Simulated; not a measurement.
# Ba2N: the cost of one run

Program: an electronic-structure code. Level of theory: DFT PBEsol, scalar-relativistic, plane waves, PAW. These are calculated values, not measurements.

2 further runs of the same task are left out: 2 set aside as unsound or not needed. Runs told in other sessions of the task aren't counted.

### 1 The system as given

The structure is tetragonal, space group I4/mmm (No. 139). The conventional cell has a = 4.783 Å, b = 4.783 Å, c = 16.821 Å, α = 90.00°, β = 90.00°, γ = 90.00°. Ca (site symmetry mmm) is surrounded by 4 Bi at 3.31 Å and 8 Ca at 3.38 to 3.78 Å. Ca (site symmetry 4mm) has 5 Bi at 3.19 to 3.44 Å in its first shell of neighbours. Bi (site symmetry 4mm) is surrounded by 9 Ca at 3.19 to 3.44 Å.

Coordinates:

```xyz
6
Lattice="-2.3915 2.3915 8.4106 2.3915 -2.3915 8.4106 2.3915 2.3915 -8.4106" Properties=species:S:1:pos:R:3 pbc="T T T"
Ca    0.0000    2.3915    0.0000
Ca    2.3915    0.0000    0.0000
Ca    0.0000    0.0000    5.4806
Ca    0.0000    0.0000   11.3405
Bi    0.0000    0.0000    2.2938
Bi    0.0000    0.0000   14.5273
```

It is the result of an earlier relaxation at this level (volume 32.07 Å³/atom; gap on the mesh: none (metal)).

### 2 The substitution Bi → N, Ca → Ba

Ba2N starts from the relaxed positions of Ca2Bi, with all lengths scaled by 1.001, a guess from tabulated radii.

### 3 Quick check of gap, pressure and forces (Ba2N)

The input, input.yaml:

```yaml
crystal:
  lattice:
    - [-2.3948196922, 2.3948196922, 8.4222771905]
    - [2.3948196922, -2.3948196922, 8.4222771905]
    - [2.3948196922, 2.3948196922, -8.4222771905]
  atoms:
    - { symbol: Ba, position: [0.5, 0.0, 0.5] }
    - { symbol: Ba, position: [0.0, 0.5, 0.5] }
    - { symbol: Ba, position: [0.325816599, 0.325816599, 0.0] }
    - { symbol: Ba, position: [0.674183401, 0.674183401, 0.0] }
    - { symbol: "N", position: [0.1363658761, 0.1363658761, 0.0] }
    - { symbol: "N", position: [0.8636341239, 0.8636341239, 0.0] }
basis:
  ecutwfc: 420
kpoints:
  mp_grid: { grid: [6, 6, 6] }
hamiltonian:
  xc: pbesol
scf:
  occupations: { method: gaussian, width: 0.1 }
output:
  forces: true
  stress: true
  eigenvalues: true
```

The run is started by

```bash
$ dft run input.yaml --threads 1 --pin off --max-ram 2560MiB --backend cpu --events-out ev --progress --plain --runs-dir out
```

Q: Estimate wall time and peak memory on 1 thread of Arm Neoverse V1, shared host.

About 14 s, with a peak of 0.47 GiB.
